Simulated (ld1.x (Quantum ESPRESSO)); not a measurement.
**Copper: generating and testing a TM potential**

Aim: build the potential from the settings below, then test how well it stands in for the atom: other configurations, scattering, ghost states and the plane-wave cutoff that it needs.

Method: ld1.x (Quantum ESPRESSO) 7.5, PBE, scalar-relativistic.

## 1. The design

The settings as typed:

* element: copper (Cu, Z = 29)
* type: norm-conserving Troullier–Martins (Kleinman–Bylander form)
* frozen core: [Ar]
* valence charge: 11
* reference configuration: 3d10 4s1 4p0
* partial waves: 4s (bound): rc 2.10 bohr; 4p (bound, empty): rc 3.55 bohr; 4f channel at -0.1 Ry: rc 3.90 bohr; 3d (bound): rc 1.60 bohr
* local potential: the d channel
* core correction: not asked for

The outer shells as boxes (Hund's rule for the drawing; the calculation is spin-unpolarised):

```
[Ar] core
3d [↑↓][↑↓][↑↓][↑↓][↑↓]
4s [↑ ]
4p [  ][  ][  ]
```

## 2. Generation

Cu.in

```
 &input
   title='Cu', zed=29., rel=1, dft='PBE', iswitch=3,
   config='[Ar] 3d10 4s1 4p0 4f-2',
   nld=4, rlderiv=4.25, eminld=-2.0, emaxld=5.0, deld=0.02
 /
 &inputp
   pseudotype=2, tm=.true., lloc=2,
   nlcc=.false.,
   file_pseudopw='Cu.UPF', file_wfcaegen='ae.wfc', file_wfcncgen='nc.wfc', file_beta='beta', file_chi='chi'
 /
4
4S  1  0   1.00   0.00  2.10  2.10  0.0
4P  2  1   0.00   0.00  3.55  3.55  0.0
4F  4  3  -2.00  -0.10  3.90  3.90  0.0
3D  3  2  10.00   0.00  1.60  1.60  0.0
 &test
   configts(1)='3d10 4s1 4p0'
 /
```

The run is started by

```bash
ld1.x < Cu.in > Cu.out
```

Output in Cu.out (without the banner and most projector matrices):

```text
     Program LD1 v.7.5
     --------------------------- All-electron run ----------------------------

     Cu
     scalar relativistic calculation

     atomic number is 29.00
     dft =PBE   lsd =0 sic =0 latt =0  beta=0.20 tr2=1.0E-14
     Exchange-correlation= PBE
                           (   1   4   3   4   0   0   0)
     mesh =1199 r(mesh) = 100.25372 a.u. xmin = -7.00 dx = 0.01250
     1 Ry =  13.60569312 eV, c = 137.03599908

     n l     nl                  e(Ry)          e(Ha)          e(eV)
     1 0     1S 1( 2.00)      -650.5489      -325.2745     -8851.1694
     2 0     2S 1( 2.00)       -78.0904       -39.0452     -1062.4738
     2 1     2P 1( 6.00)       -67.3965       -33.6983      -916.9763
     3 0     3S 1( 2.00)        -8.4305        -4.2153      -114.7030
     3 1     3P 1( 6.00)        -5.3024        -2.6512       -72.1430
     3 2     3D 1(10.00)        -0.3703        -0.1851        -5.0378
     4 0     4S 1( 1.00)        -0.3388        -0.1694        -4.6093
     4 1     4P 1( 0.00)        -0.0512        -0.0256        -0.6967

     final scf error:  5.3E-15 reached in  32 iterations

     Etot =   -3309.701531 Ry,   -1654.850765 Ha,  -45030.783357 eV

     Ekin =    3358.932341 Ry,    1679.466170 Ha,   45700.602648 eV
     Encl =   -7969.314771 Ry,   -3984.657386 Ha, -108428.051175 eV
     Eh   =    1435.751702 Ry,     717.875851 Ha,   19534.397054 eV
     Exc  =    -135.070802 Ry,     -67.535401 Ha,   -1837.731883 eV

     normalization and overlap integrals

     s(1S/1S) =  1.000000  <r> =   0.0521  <r2> =    0.0037  r(max) =   0.0341
     s(2S/2S) =  1.000000  <r> =   0.2352  <r2> =    0.0653  r(max) =   0.1960
     s(2P/2P) =  1.000000  <r> =   0.2064  <r2> =    0.0523  r(max) =   0.1585
     s(3S/3S) =  1.000000  <r> =   0.7119  <r2> =    0.5863  r(max) =   0.6112
     s(3P/3P) =  1.000000  <r> =   0.7494  <r2> =    0.6650  r(max) =   0.6189
     s(3D/3D) =  1.000000  <r> =   1.0474  <r2> =    1.5756  r(max) =   0.6036
     s(4S/4S) =  1.000000  <r> =   2.9362  <r2> =   10.2155  r(max) =   2.2710
     s(4P/4P) =  1.000000  <r> =   5.1791  <r2> =   33.4210  r(max) =   3.6517

     ------------------------ End of All-electron run ------------------------

     --------------------- Generating NC pseudopotential ---------------------

      Generating local pot.: lloc=2, matching radius rcloc =   1.6000

      Wfc   4S  rcut= 2.081  Using Troullier-Martins method

      Wfc   4P  rcut= 3.517  Using Troullier-Martins method

      Wfc   4F  rcut= 3.887  Using Troullier-Martins method

     ------------------- End of pseudopotential generation -------------------

     [... the all-electron block is printed once more ...]


     Computing logarithmic derivative in   4.26940
     Computing logarithmic derivative in   4.26940
     Computing the partial wave expansion
     R is outside the sphere for l=    0 j= 0.00
     R is outside the sphere for l=    1 j= 0.00
       no projector for channel:   2
     R is outside the sphere for l=    3 j= 0.00

     ---------------------- Testing the pseudopotential ----------------------

     Cu
     scalar relativistic calculation

     atomic number is 29.00   valence charge is 11.00
     dft =PBE   lsd =0 sic =0 latt =0  beta=0.20 tr2=1.0E-14
     mesh =1199 r(mesh) = 100.25372 xmin = -7.00 dx = 0.01250

     n l     nl             e AE (Ry)        e PS (Ry)    De AE-PS (Ry)
     3 2     3D   1(10.00)       -0.37027       -0.37027        0.00000
     1 0     4S   1( 1.00)       -0.33878       -0.33878        0.00000
     2 1     4P   1( 0.00)       -0.05121       -0.05121        0.00000

     eps = 4.5E-15  iter = 36

     Etot =   -3309.701531 Ry,   -1654.850765 Ha,  -45030.783357 eV
     Etotps =   -93.942822 Ry,     -46.971411 Ha,   -1278.157205 eV

     Ekin =     127.322936 Ry,      63.661468 Ha,    1732.316797 eV
     Encl =    -300.796548 Ry,    -150.398274 Ha,   -4092.545518 eV
     Ehrt =      94.400507 Ry,      47.200254 Ha,    1284.384332 eV
     Ecxc =     -15.231838 Ry,      -7.615919 Ha,    -207.239718 eV
     Epseu=       0.362121 Ry,       0.181060 Ha,       4.926902 eV

     ---------------------- End of pseudopotential test ----------------------
```

It took 1.9 s on 1 thread of Neoverse-V1, shared host. (Generation and the later configuration tests together.)

Partial waves on a coarse radial grid (AE all-electron, PS pseudo):

| r (bohr) | 4s AE | 4s PS |
| --- | --- | --- |
| 0.195 | 0.1331 | 0.0260 |
| 0.390 | -0.1719 | 0.0563 |
| 0.585 | -0.2432 | 0.0957 |
| 0.780 | -0.1055 | 0.1495 |
| 0.975 | 0.0861 | 0.2215 |
| 1.170 | 0.2607 | 0.3107 |
| 1.365 | 0.3976 | 0.4075 |
| 1.560 | 0.4960 | 0.4956 |
| 1.755 | 0.5613 | 0.5608 |
| 1.950 | 0.5999 | 0.5999 |
| 2.145 | 0.6178 | 0.6178 |
| 2.340 | 0.6199 | 0.6199 |
| 2.535 | 0.6103 | 0.6103 |
| 2.730 | 0.5922 | 0.5922 |
| 2.925 | 0.5681 | 0.5681 |
| 3.120 | 0.5400 | 0.5400 |
| 3.315 | 0.5095 | 0.5095 |
| 3.510 | 0.4778 | 0.4778 |
| 3.705 | 0.4458 | 0.4458 |
| 3.900 | 0.4142 | 0.4142 |
| 4.095 | 0.3834 | 0.3834 |
| 4.290 | 0.3537 | 0.3537 |
| 4.485 | 0.3256 | 0.3256 |
| 4.680 | 0.2989 | 0.2989 |
| 4.875 | 0.2739 | 0.2739 |
| 5.070 | 0.2505 | 0.2505 |

## 3. Configuration tests

Cu.test.in

```
 &input
   title='Cu', zed=29., rel=1, dft='PBE', iswitch=2,
   config='[Ar] 3d10 4s1 4p0 4f-2'
 /
 &test
   file_pseudo='Cu.UPF', nconf=8,
   configts(1)='3d10 4s1 4p0',
   configts(2)='3d10 4s0 4p0',
   configts(3)='3d9 4s0 4p0',
   configts(4)='3d8 4s0 4p0',
   configts(5)='3d9 4s1 4p0',
   configts(6)='3d9 4s2 4p0',
   configts(7)='3d9 4s1 4p1',
   configts(8)='3d7 4s0 4p0'
 /
```

The run is started by

```bash
ld1.x < Cu.test.in > Cu.test.out
```

Cu.test.out, the pseudopotential blocks, each with the warnings that came before it:

```text
     ---------------------- Testing the pseudopotential ----------------------

     Cu
     scalar relativistic calculation

     atomic number is 29.00   valence charge is 11.00
     dft =PBE   lsd =0 sic =0 latt =0  beta=0.20 tr2=1.0E-14
     mesh =1199 r(mesh) = 100.25372 xmin = -7.00 dx = 0.01250

     n l     nl             e AE (Ry)        e PS (Ry)    De AE-PS (Ry)
     3 2     3D   1(10.00)       -0.37027       -0.37027        0.00000
     1 0     4S   1( 1.00)       -0.33878       -0.33878        0.00000
     2 1     4P   1( 0.00)       -0.05121       -0.05121        0.00000

     eps = 8.0E-15  iter = 40

     Etot =   -3309.701531 Ry,   -1654.850765 Ha,  -45030.783357 eV
     Etotps =   -93.942822 Ry,     -46.971411 Ha,   -1278.157205 eV

     Ekin =     127.322936 Ry,      63.661468 Ha,    1732.316796 eV
     Encl =    -300.796548 Ry,    -150.398274 Ha,   -4092.545518 eV
     Ehrt =      94.400507 Ry,      47.200254 Ha,    1284.384332 eV
     Ecxc =     -15.231838 Ry,      -7.615919 Ha,    -207.239718 eV
     Epseu=       0.362121 Ry,       0.181060 Ha,       4.926902 eV

     ---------------------- End of pseudopotential test ----------------------

     ---------------------- Testing the pseudopotential ----------------------

     Cu
     [...]
     n l     nl             e AE (Ry)        e PS (Ry)    De AE-PS (Ry)
     3 2     3D   1(10.00)       -1.00387       -0.99906       -0.00481
     1 0     4S   1( 0.00)       -0.87409       -0.87226       -0.00183
     2 1     4P   1( 0.00)       -0.48142       -0.48112       -0.00030

     eps = 7.9E-15  iter = 22

     Etot =   -3309.102669 Ry,   -1654.551334 Ha,  -45022.635421 eV
     Etotps =   -93.344485 Ry,     -46.672242 Ha,   -1270.016416 eV
     dEtot_ae =       0.598862 Ry
     dEtot_ps =       0.598337 Ry,   Delta E=       0.000525 Ry

     [...]
     ---------------------- End of pseudopotential test ----------------------

     Warning: n=2, l=1 expected 0 nodes, found 1
     ---------------------- Testing the pseudopotential ----------------------

     Cu
     [...]
     n l     nl             e AE (Ry)        e PS (Ry)    De AE-PS (Ry)
     3 2     3D   1( 9.00)       -2.17762       -2.19025        0.01263  !
     1 0     4S   1( 0.00)       -1.64243       -1.63512       -0.00731  !
     2 1     4P   1( 0.00)       -1.12816       -1.12816        0.00000

     eps = 5.2E-16  iter = 12

     Etot =   -3307.534761 Ry,   -1653.767381 Ha,  -45001.302955 eV
     Etotps =   -91.774321 Ry,     -45.887161 Ha,   -1248.653248 eV
     dEtot_ae =       2.166770 Ry
     dEtot_ps =       2.168501 Ry,   Delta E=      -0.001731 Ry

     [...]
     ---------------------- End of pseudopotential test ----------------------

     Warning: n=1, l=0 expected 0 nodes, found 1
     ---------------------- Testing the pseudopotential ----------------------

     Cu
     [...]
     n l     nl             e AE (Ry)        e PS (Ry)    De AE-PS (Ry)
     3 2     3D   1( 8.00)       -3.59499       -3.63974        0.04475  !
     1 0     4S   1( 0.00)       -2.53770       -2.53770        0.00000
     2 1     4P   1( 0.00)       -1.91536       -1.91536        0.00000

     eps = 3.9E-15  iter = 12

     Etot =   -3304.666857 Ry,   -1652.333428 Ha,  -44962.283127 eV
     Etotps =   -88.878040 Ry,     -44.439020 Ha,   -1209.247342 eV
     dEtot_ae =       5.034674 Ry
     dEtot_ps =       5.064782 Ry,   Delta E=      -0.030108 Ry

     [...]
     ---------------------- End of pseudopotential test ----------------------

     ---------------------- Testing the pseudopotential ----------------------

     Cu
     [...]
     n l     nl             e AE (Ry)        e PS (Ry)    De AE-PS (Ry)
     3 2     3D   1( 9.00)       -1.38593       -1.40131        0.01538  !
     1 0     4S   1( 1.00)       -0.99920       -0.99624       -0.00296
     2 1     4P   1( 0.00)       -0.56486       -0.56486        0.00000

     eps = 7.0E-15  iter = 35

     Etot =   -3308.850568 Ry,   -1654.425284 Ha,  -45019.205425 eV
     Etotps =   -93.085479 Ry,     -46.542740 Ha,   -1266.492463 eV
     dEtot_ae =       0.850962 Ry
     dEtot_ps =       0.857343 Ry,   Delta E=      -0.006380 Ry

     [...]
     ---------------------- End of pseudopotential test ----------------------

     ---------------------- Testing the pseudopotential ----------------------

     Cu
     [...]
     n l     nl             e AE (Ry)        e PS (Ry)    De AE-PS (Ry)
     3 2     3D   1( 9.00)       -0.69958       -0.71693        0.01734  !
     1 0     4S   1( 2.00)       -0.42717       -0.42548       -0.00168
     2 1     4P   1( 0.00)       -0.08609       -0.08519       -0.00089

     eps = 8.6E-15  iter = 41

     Etot =   -3309.556741 Ry,   -1654.778371 Ha,  -45028.813395 eV
     Etotps =   -93.789520 Ry,     -46.894760 Ha,   -1276.071433 eV
     dEtot_ae =       0.144790 Ry
     dEtot_ps =       0.153301 Ry,   Delta E=      -0.008512 Ry

     [...]
     ---------------------- End of pseudopotential test ----------------------

     BEWARE! Errors in PS-KS equations
     ---------------------- Testing the pseudopotential ----------------------

     Cu
     [...]
     n l     nl             e AE (Ry)        e PS (Ry)    De AE-PS (Ry)
     3 2     3D   1( 9.00)       -0.85163       -1.40131        0.54968  !
     1 0     4S   1( 1.00)       -0.52491       -0.99624        0.47133  !
     2 1     4P   1( 1.00)       -0.15499       -0.17400        0.01901  !

     eps = 7.6E-15  iter = 49

     Etot =   -3309.200967 Ry,   -1654.600483 Ha,  -45023.972836 eV
     Etotps =   -93.259478 Ry,     -46.629739 Ha,   -1268.859837 eV
     dEtot_ae =       0.500564 Ry
     dEtot_ps =       0.683344 Ry,   Delta E=      -0.182780 Ry

     [...]
     ---------------------- End of pseudopotential test ----------------------

     ---------------------- Testing the pseudopotential ----------------------

     Cu
     [...]
     n l     nl             e AE (Ry)        e PS (Ry)    De AE-PS (Ry)
     3 2     3D   1( 7.00)       -5.21378       -5.28576        0.07198  !
     1 0     4S   1( 0.00)       -3.53893       -4.31725        0.77833  !
     2 1     4P   1( 0.00)       -2.81949       -2.81949        0.00000

     eps = 7.1E-15  iter = 11

     Etot =   -3300.278327 Ry,   -1650.139164 Ha,  -44902.574139 eV
     Etotps =   -84.429436 Ry,     -42.214718 Ha,   -1148.721000 eV
     dEtot_ae =       9.423204 Ry
     dEtot_ps =       9.513386 Ry,   Delta E=      -0.090182 Ry

     [...]
     ---------------------- End of pseudopotential test ----------------------
```

1 test gave no usable energy difference (3d9 4s1 4p1).

Energies count from the reference configuration 3d10 4s1 4p0; the error is all-electron less pseudo. A star marks tests that logged a warning.

```csv
valence configuration,charge,ΔE all-electron (eV),error AE − PS (meV)
3d10 4s0 4p0,+1,8.148,+7.1
3d9 4s0 4p0 *,+2,29.480,-24
3d8 4s0 4p0 *,+3,68.500,-410
3d9 4s1 4p0,+1,11.578,-87
3d9 4s2 4p0,0,1.970,-116
3d7 4s0 4p0,+4,128.209,-1227
```

## 4. Scattering by logarithmic derivatives

Taken from the files of the generation run. The phase is arctan(r·u′/u) with u = r·R, unwrapped, with energies in Ry. A pole is an energy at which the radial function vanishes at the test radius. The pseudo phase is shifted by a multiple of π to meet the all-electron one at the reference energy. Levels narrower than the energy grid can be missing from the poles. The last column is the largest difference on the grid between −1 and +1 Ry.

| channel | radius (bohr) | reference (Ry) | poles AE | poles PS | window around the reference with phases within 0.05 rad (Ry) | largest difference near zero (rad) |
| --- | --- | --- | --- | --- | --- | --- |
| s | 4.27 | -0.34 | -0.15, 2.18 | -0.15, 2.11 | below 0.8 | 0.068 |
| p | 4.27 | -0.05 | 0.40, 2.81 | 0.40, 2.73 | below 1.3 | 0.004 |
| d | 4.27 | -0.37 | -0.37, 1.35, 4.00 | -0.37, 1.39, 4.28 | below 0.5 | 0.040 |
| f | 4.27 | -0.10 | 2.05, 4.79 | 2.07, 4.17 | below 3.1 | 0.003 |

Phases (rad) along the scan:

| E (Ry) | s AE | s PS | f AE | f PS |
| --- | --- | --- | --- | --- |
| -2.00 | 1.393 | 1.393 | 1.424 | 1.424 |
| -1.52 | 1.359 | 1.359 | 1.408 | 1.408 |
| -1.04 | 1.292 | 1.292 | 1.386 | 1.386 |
| -0.56 | 0.932 | 0.931 | 1.353 | 1.353 |
| -0.08 | -1.635 | -1.636 | 1.294 | 1.294 |
| 0.40 | -1.928 | -1.931 | 1.154 | 1.154 |
| 0.88 | -3.310 | -3.378 | 0.448 | 0.451 |
| 1.36 | -4.477 | -4.492 | -1.224 | -1.220 |
| 1.84 | -4.651 | -4.662 | -1.511 | -1.508 |
| 2.32 | -4.733 | -4.747 | -1.635 | -1.631 |
| 2.80 | -4.804 | -4.833 | -1.792 | -1.786 |
| 3.28 | -4.918 | -5.047 | -2.969 | -3.353 |
| 3.76 | -5.445 | -7.161 | -4.487 | -4.580 |
| 4.24 | -7.462 | -7.702 | -4.638 | -4.729 |
| 4.72 | -7.713 | -7.802 | -4.704 | -4.922 |

## 5. Plane-wave convergence, by spherical Bessel functions

This step uses the generator's waves and projectors in a separate script. Basis: spherical Bessel functions vanishing at 20 bohr, q² up to the cutoff; potential fixed at the reference.

All-electron valence levels (Ry): 4s -0.3388, 4p -0.0512, 3d -0.3703. The lowest levels of each channel (Ry) by cutoff; the last column sums, over occupied levels, occupation times the distance from the level at 400 Ry. A positive value is a state of the box, at any cutoff.

| cutoff (Ry) | s #1 | s #2 | p #1 | p #2 | f #1 | d #1 | Σ f·Δε (mRy) |
| --- | --- | --- | --- | --- | --- | --- | --- |
| 8 | -0.3338 | 0.0082 | -0.0511 | 0.0556 | 0.1122 | 0.0631 | 4338.7 |
| 18 | -5.7525 | -0.3367 | -0.0511 | 0.0556 | 0.1122 | 0.0630 | 4335.1 |
| 30 | -10.1818 | -0.3387 | -0.4873 | -0.0511 | 0.1122 | 0.0629 | 4331.5 |
| 50 | -13.1447 | -0.3388 | -2.4328 | -0.0511 | 0.1122 | 0.0419 | 4122.2 |
| 70 | -13.5437 | -0.3388 | -3.1667 | -0.0511 | 0.1122 | -0.2796 | 906.4 |
| 110 | -13.5716 | -0.3388 | -3.3273 | -0.0511 | 0.1122 | -0.3692 | 10.7 |
| 120 | -13.5724 | -0.3388 | -3.3273 | -0.0511 | 0.1122 | -0.3698 | 4.5 |
| 160 | -13.5740 | -0.3388 | -3.3281 | -0.0511 | 0.1122 | -0.3700 | 2.8 |
| 200 | -13.5746 | -0.3388 | -3.3284 | -0.0511 | 0.1122 | -0.3702 | 0.6 |
| 260 | -13.5747 | -0.3388 | -3.3286 | -0.0511 | 0.1122 | -0.3703 | 0.0 |
| 400 | -13.5747 | -0.3388 | -3.3286 | -0.0511 | 0.1122 | -0.3703 | 0.0 |

The sum stays within 10 mRy from 120 Ry and within 1 mRy from 200 Ry. The sum leaves out empty levels, which can need more. Ghost test: ghost states, bound below the all-electron valence or empty levels of the same l: s at -184.7 eV, p at -45.3 eV.

## 6. Results

```
                                                quantity                                         value
               cutoffs for 10 and 1 mRy, occupied levels                             120 Ry and 200 Ry
                                            bound ghosts               s at -184.69 eV, p at -45.29 eV
                            largest test error (AE − PS)  -1227 meV, for 3d7 4s0 4p0 (1 test unsolved)
largest phase difference near zero energy, channels read                                     0.068 rad
```

**Reading.** A bound ghost (s, p) makes it unfit for use: electrons can fall into a state that the atom doesn't have. The worst unpolarised test, 3d7 4s0 4p0, is off by 1227 meV on 128.2 eV; by total energies transferability rates as poor. That test lies far up in energy; among those under 40 eV, nearer to bonding, the largest error is 116 meV. Of the tests 1 gave no usable energy difference, which is a warning in itself. By its cutoff, 120 Ry for the looser tolerance, it is hard. The slowest level is 3d: taken alone it needs 120 Ry to come within 1 mRy, against 25 Ry for 4s. Near zero energy the largest phase difference among the channels read is 0.07 rad, in the s channel.
